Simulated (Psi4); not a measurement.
**CHClFNOSi (SMILES O=C=N[SiH](F)Cl) at TPSSh/6-31G(d) (spherical functions)**

What is the vertical singlet–triplet gap of CHClFNOSi at TPSSh/6-31G* (spherical functions)? 

The results are computed with Psi4 1.11.

### Step 1. The structure to begin with

CHClFNOSi: 7 atoms, total charge 0, spin state singlet. As SMILES, `O=C=N[SiH](F)Cl`. Geometry: relaxed at PBE0-D4/def2-TZVP. This is one conformer, not always the lowest.

Bond lengths: O1–C2 1.159 Å, C2–N3 1.198 Å, N3–Si4 1.686 Å, Si4–F5 1.581 Å, Si4–Cl6 2.029 Å, Si4–H7 1.466 Å. Angles: O1–C2–N3 177.6°, C2–N3–Si4 156.6°, N3–Si4–F5 108.1°, N3–Si4–Cl6 110.5°, F5–Si4–Cl6 108.3°, N3–Si4–H7 110.6°, F5–Si4–H7 109.0°, Cl6–Si4–H7 110.3°.

### Step 2. Energy and forces at TPSSh/6-31G(d) (spherical functions)

calc.dat

```
memory 1.6 GB

molecule mol {
  0 1
  O      0.815200    -2.357500     1.658700
  C      0.512200    -1.559700     0.874600
  N      0.199300    -0.771000     0.028300
  Si    -0.274200     0.722000    -0.596700
  F      0.917700     1.292700    -1.464400
  Cl    -0.652900     2.033600     0.904000
  H     -1.456100     0.571700    -1.450200
  symmetry c1
}

set puream true
set e_convergence 1e-09
set d_convergence 1e-08
set scf_type pk
set dft_radial_points 99
set dft_spherical_points 590

E, wfn = gradient("tpssh/6-31G*", return_wfn=True)
oeprop(wfn, "LOWDIN_CHARGES", "WIBERG_LOWDIN_INDICES", "DIPOLE")
print_variables()
```

Started as:

```sh
$ psi4 -n 1 calc.dat calc.out
```

calc.out:

```text
[...]
  Running in c1 symmetry.
[...]
  Nuclear repulsion =  337.961761525461839
[...]
  Multiplicity = 1
[...]
  Nalpha       = 31
  Nbeta        = 31
[...]
    Number of basis functions: 94
[...]
   @RKS iter   1: -1018.12169607760973   -1.04418e-01   8.24283e-03 ADIIS/DIIS
[...]
   @RKS iter  12: -1018.36012276729946   -2.31921e-11   6.53451e-09 DIIS
[...]
    Orbital Energies [Eh]
    ---------------------
    Doubly Occupied:
       1A   -101.381497     2A    -66.097500     3A    -24.629978
       4A    -19.145365     5A    -14.301935     6A    -10.285127
       7A     -9.390129     8A     -7.136621     9A     -7.130150
      10A     -7.130006    11A     -5.318504    12A     -3.667901
      13A     -3.667314    14A     -3.663820    15A     -1.185650
      16A     -1.109588    17A     -0.939526    18A     -0.830324
      19A     -0.627330    20A     -0.514714    21A     -0.495156
      22A     -0.473492    23A     -0.470103    24A     -0.450967
      25A     -0.445571    26A     -0.412714    27A     -0.380547
      28A     -0.344804    29A     -0.332682    30A     -0.314238
      31A     -0.311127
[...]
  @RKS Final Energy: -1018.36012276729946
   => Energetics <=
    Nuclear Repulsion Energy =            337.9617615254618386
    One-Electron Energy =               -2077.4919499732163786
    Two-Electron Energy =                 794.4508274202028133
    DFT Exchange-Correlation Energy =     -73.2807617397478737
    Empirical Dispersion Energy =           0.0000000000000000
    VV10 Nonlocal Energy =                  0.0000000000000000
    Total Energy =                      -1018.3601227672994582
[...]
  -Total Gradient:
     Atom            X                  Y                   Z
    ------   -----------------  -----------------  -----------------
       1       -0.009145035823     0.024331221902    -0.023251247269
       2        0.001943238992    -0.006501107426     0.005549060371
       3        0.005756108488    -0.010946646652     0.013430268524
       4        0.011628110250     0.003990444314     0.002298571542
       5       -0.012266761111    -0.006094541551     0.008840056732
       6        0.001971648744    -0.004826495637    -0.005834650928
       7        0.000079113938     0.000039344132    -0.001031384903
[...]
 Multipole Moments:
 ------------------------------------------------------------------------------------
     Multipole            Electronic (a.u.)      Nuclear  (a.u.)        Total (a.u.)
 ------------------------------------------------------------------------------------
 L = 1.  Multiply by 2.5417464519 to convert [e a0] to [Debye]
 Dipole X            :          1.2349595           -1.5822631           -0.3473036
 Dipole Y            :          2.0828105           -2.1848610           -0.1020505
 Dipole Z            :          0.3501412           -0.6451026           -0.2949613
 Magnitude           :                                                    0.4669435
[...]
```

Wall time 31 s (1 thread of Intel Xeon 6975P-C (Granite Rapids), shared host); peak memory 0.85 GiB.

### Step 3. The triplet: a single-point energy at UTPSSh/6-31G(d) (spherical functions)

chclfnosi.xyz

```xyz
7
CHClFNOSi
O      0.815200    -2.357500     1.658700
C      0.512200    -1.559700     0.874600
N      0.199300    -0.771000     0.028300
Si    -0.274200     0.722000    -0.596700
F      0.917700     1.292700    -1.464400
Cl    -0.652900     2.033600     0.904000
H     -1.456100     0.571700    -1.450200
```

job.py

```python
import psi4

psi4.set_memory(1600000000)
psi4.set_num_threads(1)
psi4.set_output_file('psi4.out', False)

with open('chclfnosi.xyz') as f:
    atoms = ''.join(f.readlines()[2:])
molecule = psi4.geometry('0 3\n' + atoms + 'symmetry c1')

psi4.set_options({
    'basis': '6-31G*',
    'reference': 'uks',
    'puream': True,
    'e_convergence': 1e-09,
    'd_convergence': 1e-08,
    'scf_type': 'pk',
    'dft_radial_points': 99,
    'dft_spherical_points': 590,
    'maxiter': 100,
})

e, wfn = psi4.energy("TPSSH", return_wfn=True)
print(f'total energy {e:.8f} hartree = {e * 27.211386:.5f} eV')
```

Started as:

```sh
$ python job.py
```

psi4.out:

```text
[...]
  Running in c1 symmetry.
[...]
  Nuclear repulsion =  337.961761525461839
[...]
  Multiplicity = 3
[...]
  Nalpha       = 32
  Nbeta        = 30
[...]
    Number of basis functions: 94
[...]
   @UKS iter   1: -1017.61733052874581    3.99948e-01   9.58923e-03 DIIS/ADIIS
[...]
   @UKS iter  24: -1018.11994156974833   -5.00222e-11   7.38871e-09 DIIS
[...]
   @S^2 Observed:                2.004756870E+00
[...]
    Orbital Energies [Eh]
    ---------------------
    Alpha Occupied:
       1A   -101.383261     2A    -66.076915     3A    -24.627612
       4A    -19.168974     5A    -14.362409     6A    -10.227148
       7A     -9.391591     8A     -7.138092     9A     -7.132695
      10A     -7.131104    11A     -5.301318    12A     -3.650876
      13A     -3.649740    14A     -3.646607    15A     -1.183238
      16A     -1.126913    17A     -0.974061    18A     -0.832208
      19A     -0.646708    20A     -0.523741    21A     -0.514008
      22A     -0.503847    23A     -0.481857    24A     -0.453471
      25A     -0.446172    26A     -0.414149    27A     -0.394337
      28A     -0.373546    29A     -0.340814    30A     -0.337563
      31A     -0.332189    32A     -0.076793
[...]
  @UKS Final Energy: -1018.11994156974833
   => Energetics <=
    Nuclear Repulsion Energy =            337.9617615254618386
    One-Electron Energy =               -2077.2592973574687676
    Two-Electron Energy =                 794.4740043817315609
    DFT Exchange-Correlation Energy =     -73.2964101194730517
    Empirical Dispersion Energy =           0.0000000000000000
    VV10 Nonlocal Energy =                  0.0000000000000000
    Total Energy =                      -1018.1199415697483346
[...]
 Multipole Moments:
 ------------------------------------------------------------------------------------
     Multipole            Electronic (a.u.)      Nuclear  (a.u.)        Total (a.u.)
 ------------------------------------------------------------------------------------
 L = 1.  Multiply by 2.5417464519 to convert [e a0] to [Debye]
 Dipole X            :          1.3686579           -1.5822631           -0.2136052
 Dipole Y            :          1.9330149           -2.1848610           -0.2518461
 Dipole Z            :          0.4350254           -0.6451026           -0.2100772
 Magnitude           :                                                    0.3913899
[...]
```

Standard output:

```text
total energy -1018.11994157 hartree = -27704.45472 eV
```

Run time: 67 s. Hardware: 1 thread of Intel Xeon 6975P-C (Granite Rapids), shared host; peak memory 0.86 GiB.

### Step 4. Summary of results

Level: TPSSh/6-31G* (spherical functions).

| quantity | value |
| --- | --- |
| singlet: total energy | -1018.36012 Eh |
| singlet: dipole moment | 1.19 D |
| singlet: HOMO energy | -8.47 eV |
| singlet: LUMO energy | -0.51 eV |
| singlet: HOMO–LUMO gap | 7.96 eV |
| singlet: largest force on an atom | 1.793 eV/Å |
| triplet: total energy | -1018.11994 Eh |
| triplet: dipole moment | 0.99 D |
| triplet: HOMO energy (highest over α and β) | -2.09 eV |
| triplet: ⟨S²⟩ | 2.005 |
| vertical energy of the triplet above the singlet | 6.536 eV |

**Reading.** At this shape the triplet lies 6.54 eV (631 kJ/mol) above the singlet. The largest force (singlet) is 1.79 eV/Å: the shape isn't a stationary point for this species at this level.
